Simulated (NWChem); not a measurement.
System: NMP (C₅H₉NO); SMILES CN1CCCC1=O

```xyz
16

C      1.1558    -1.7796     0.0259
N      0.5351    -0.4805     0.0445
C      1.2810     0.7542    -0.1213
C      0.2386     1.8449     0.2049
C     -1.1019     1.1848    -0.1413
C     -0.8386    -0.3172     0.0131
O     -1.6634    -1.2205     0.0647
H      1.8677    -1.9036     0.8708
H      1.7115    -1.9556    -0.9229
H      0.3473    -2.5315     0.1145
H      1.6746     0.8483    -1.1634
H      2.1587     0.7842     0.5604
H      0.2769     2.0784     1.2883
H      0.4315     2.7853    -0.3460
H     -1.9536     1.4956     0.4927
H     -1.4011     1.3622    -1.1974
```
Atoms are numbered in this order, from 1.

Results from NWChem. Pople sets run with spherical d functions. All runs use the structure optimised with PBE-D3(BJ)/def2-SVP. No frequency run checked for a minimum. B3LYP is NWChem's, with the RPA form of VWN correlation. Atomic charges in e: unrestrained fits to the electrostatic potential beside Mulliken populations; buried atoms are poorly determined by the fit.

For level Hartree-Fock/6-31G*:

```
Item         Value
-----------  -----
Mulliken C1  -0.29
Mulliken N2  -0.68
Mulliken C3  -0.08
Mulliken C4  -0.36
Mulliken C5  -0.44
```

Problem. Estimate the same quantities for level B3LYP/def2-SVP.

Solution. The Mulliken C1 is 0.12 and the Mulliken N2 comes out as -0.34. The Mulliken C3 is 0.17, the Mulliken C4 is -0.02 and the Mulliken C5 comes out as 0.01.
